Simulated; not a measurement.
# ErGa: one candidate of a structure search, part 2 of 2

Where does this trial cell of ErGa go when cell and atoms are let free?

DFT PBE, scalar-relativistic, plane waves, PAW; 4f electrons in the core of a trivalent norm-conserving potential. The steps go on from the part before.

## 4. Final relaxation

The end of the coarse run is made exact in the group found at a tolerance of 0.06 Å and reduced to its primitive cell.

File input.yaml:

```yaml
crystal:
  lattice:
    - [0.0, 3.2569268838, 3.2569268838]
    - [3.2569268838, 0.0, 3.2569268838]
    - [3.2569268838, 3.2569268838, 0.0]
  atoms:
    - { symbol: Er, position: [0.75, 0.75, 0.75] }
    - { symbol: Ga, position: [0.0, 0.0, 0.0] }
basis:
  ecutwfc: 770
kpoints:
  mp_grid: { grid: [14, 14, 14] }
hamiltonian:
  xc: pbe
  pseudopotentials:
    kind: paw
    paw: { Er: "pseudopotentials/pbe/nc/lanthanide_3plus/Er.nc.paw" }
scf:
  occupations: { method: gaussian, width: 0.1 }
output:
  forces: true
  stress: true
  eigenvalues: true
relax:
  adjacent_minimum: "off"
  f_tol: 0.01
  max_steps: 80
  cell: { stress_tol: 0.05 }
```

Started as:

```
> dft run input.yaml --threads 1 --pin off --max-ram 2560MiB --backend cpu --events-out ev --progress --plain --runs-dir out
```

The log of the run (excerpt; [...] marks lines left out):

```text
Warning: RAYON_NUM_THREADS=1 ignored (pool sized by the plan → 1); use --threads N
Er: read from a norm-conserving record beside PAW files; such a site has no one-centre terms, and under a hybrid no exact exchange with its core (scaled_semilocal), whatever hamiltonian.pseudopotentials.frozen_core_exchange says
[...]
Pseudopotentials: kind: paw
Pseudopotential: Er, nc, valence charge 11, recommended cutoff 761.918815 eV (normal), <dir>
Pseudopotential: Ga, paw, valence charge 13, recommended cutoff 420 eV (normal), Ga.paw
Functional definition: PBE
[...]
Crystal: 2 atoms, lattice volume = 69.096 Å³
Basis set: ecut = 770 eV, 3383 PW (Γ), exchange–correlation on 90×90×90 points (8 copies of the dense FFT grid, shifted against one another)
Bands: 16, of which v1, the nominal top of the filled ones, is band 12 counted from 1 (11 counted from 0)
Symmetry: 24 space group operations
[...]
       -0.016294      -0.000000       0.000000
        0.000000      -0.016294      -0.000000
        0.000000      -0.000000      -0.016294
  P = ⅓ Tr σ = -0.0163 GPa (-0.163 kbar)
--- Band table (eV; the first three rows and the last of 104) ---
  k-point 0: bands = ["-45.4730", "-19.2652", "-19.2652", "-19.2652", "-8.4994", "-8.4994", "-8.4994", "-8.4920", "-8.4920", "-1.0620", "5.6161", "5.6161", "5.6161", "8.3506", "8.3506", "9.2808"]
[...]
--- Relaxed structure (2 steps of the walk, 2 accepted, 1 SCFs on fresh bases) ---
  F+E_penalty+E_count = -5010.38553498 eV   max|allowed force component| = 1.862e-16 eV/Å   (the final SCF, on the basis selected at the relaxed cell)
  cell:  # Å, volume = 69.4055 Å³
    - [5.477524935362759e-34, 3.261779652630984, 3.261779652630984]
    - [3.261779652630984, -6.369215041119487e-35, 3.261779652630984]
    - [3.261779652630984, 3.261779652630984, -2.5476860164477946e-34]
  atoms:
    - { symbol: Er, position: [0.7499999999999999, 0.7499999999999999, 0.7499999999999999] }
    - { symbol: Ga, position: [4.930088988776403e-34, -7.685025487580397e-34, -5.718533643548703e-34] }
```

It took 88 s on 1 thread of Arm Neoverse V1, shared host; peak memory 0.55 GiB.

The steps of the relaxation:

```
step  E - E(step 1) (eV/cell)  largest force component (eV/Å)  pressure (GPa)  volume (Å³)
   1                   0.0000                          0.0000            0.13        69.10
   2                  -0.0001                          0.0000           -0.02        69.41
   3                  -0.0001                          0.0000           -0.02        69.41
```

Step 1 is the start. Step 3 repeats the geometry before it on a plane-wave basis chosen anew for that cell, so its energy need not be comparable with the rows above.

Lengths and angles in the start's conventional setting:

|  | before | after | change |
| --- | --- | --- | --- |
| a (Å) | 6.514 | 6.524 | +0.1 % |
| b (Å) | 6.514 | 6.524 | +0.1 % |
| c (Å) | 6.514 | 6.524 | +0.1 % |
| volume (Å³/atom) | 34.55 | 34.70 | +0.4 % |
| shortest distance (Å) | 2.821 | 2.825 | +0.1 % |
| space group (0.01 Å) | F-43m | F-43m | same |

Forces and stress were held to the start's 24 operations: a distortion of lower symmetry was not tested.

## 5. Changing settings: ecutwfc 22.0 Ry, lower_state_search off

Changes to input.yaml since step 4:

```diff
@@ -9,3 +9,3 @@
 basis:
-  ecutwfc: 770
+  ecutwfc: "22.0 Ry"
 kpoints:
@@ -19,6 +19,7 @@
   occupations: { method: gaussian, width: 0.1 }
+  lower_state_search: "off"
 output:
   forces: true
+  eigenvalues: true
   stress: true
-  eigenvalues: true
 relax:
```

Started as:

```
> dft run input.yaml --threads 1 --pin off --max-ram 2560MiB --backend cpu --events-out ev --progress --plain --runs-dir out
```

The log of the run (excerpt; [...] marks lines left out):

```text
Warning: basis.ecutwfc = 299.325248705868 eV is below the records' recommended 761.918815 eV, and the density's cutoff is lower with it unless basis.ecutrho_ratio is high enough to keep the records' density cutoff: compare with a run at a higher cutoff
Warning: RAYON_NUM_THREADS=1 ignored (pool sized by the plan → 1); use --threads N
[...]
Er: read from a norm-conserving record beside PAW files; such a site has no one-centre terms, and under a hybrid no exact exchange with its core (scaled_semilocal), whatever hamiltonian.pseudopotentials.frozen_core_exchange says
[...]
Pseudopotentials: kind: paw
Pseudopotential: Er, nc, valence charge 11, recommended cutoff 761.918815 eV (normal), <dir>
Pseudopotential: Ga, paw, valence charge 13, recommended cutoff 420 eV (normal), Ga.paw
Functional definition: PBE
[...]
Crystal: 2 atoms, lattice volume = 69.096 Å³
Basis set: ecut = 299.325248705868 eV, 869 PW (Γ), exchange–correlation on 54×54×54 points (8 copies of the dense FFT grid, shifted against one another)
[...]
  atom   1  Er     0.00000000    -0.00000000     0.00000000
  atom   2  Ga    -0.00000000     0.00000000     0.00000000
[...]
--- Stress (GPa, compression-positive) ---
        0.018881       0.000000       0.000000
        0.000000       0.018881      -0.000000
        0.000000      -0.000000       0.018881
  P = ⅓ Tr σ = 0.0189 GPa (0.189 kbar)
--- Band table (eV; the first three rows and the last of 104) ---
  k-point 0: bands = ["-45.6171", "-19.1799", "-19.1799", "-19.1799", "-8.6540", "-8.6540", "-8.6540", "-8.6472", "-8.6472", "-1.0389", "5.6041", "5.6041", "5.6041", "8.3036", "8.3036", "9.3142"]
[...]
--- Relaxed structure (4 steps of the walk, 3 accepted, 2 SCFs on fresh bases) ---
  F+E_penalty+E_count = -5007.89911928 eV   max|allowed force component| = 1.758e-16 eV/Å   (the final SCF, on the basis selected at the relaxed cell)
  cell:  # Å, volume = 69.2882 Å³
    - [-4.6877422702639425e-33, 3.259940819414525, 3.259940819414525]
    - [3.259940819414525, -6.267307600461575e-33, 3.259940819414525]
    - [3.259940819414525, 3.259940819414525, -8.101641532303988e-33]
  atoms:
    - { symbol: Er, position: [0.75, 0.75, 0.75] }
    - { symbol: Ga, position: [2.562445128009976e-34, -5.913334910792255e-35, -2.562445128009976e-34] }
```

Run time: 47 s. Hardware: 1 thread of Arm Neoverse V1, shared host; peak memory 0.35 GiB.

```csv
run,ending,energy change,pressure (GPa),gap (eV),force (eV/Å),cycles,time
step 4,converged,0,0.0,0.00,0.00,-,88 s
variant,converged,+1.24 eV/atom,0.0,0.00,0.00,-,47 s
```

Changing the cutoff and search for lower states moves the energy by +1.24 eV/atom, and the final volume goes from 69.41 to 69.29 Å³. The log warns that the cutoff is under what these potentials recommend, so the shift holds truncation error. Cost: 47 s against 88 s.

## 6. Results

This closing draws on all 2 parts. Changes of volume or cell count from the first structure of part 1.

| quantity | value |
| --- | --- |
| symmetry at the end (tolerance 0.05 Å) | space group F-43m (No. 216) |
| conventional cell | a = 6.524 Å, b = 6.524 Å, c = 6.524 Å, α = 90.00°, β = 90.00°, γ = 90.00° |
| volume | 34.70 Å³/atom |
| energy over the elements | +0.52 eV/atom |
| gap on the mesh | none (metal) |

The space group F-43m (No. 216) is kept, and the volume per atom grows by 75.7 % from the first guess. The formation energy is positive, so the separate elements lie lower. No finished test with a distortion of lower symmetry is shown, so the end may be a saddle point. The runs treat Er without spin-orbit coupling. The lanthanide's 4f electrons sit in the core of its potential, so it is trivalent by construction and shows no f bands or moments.

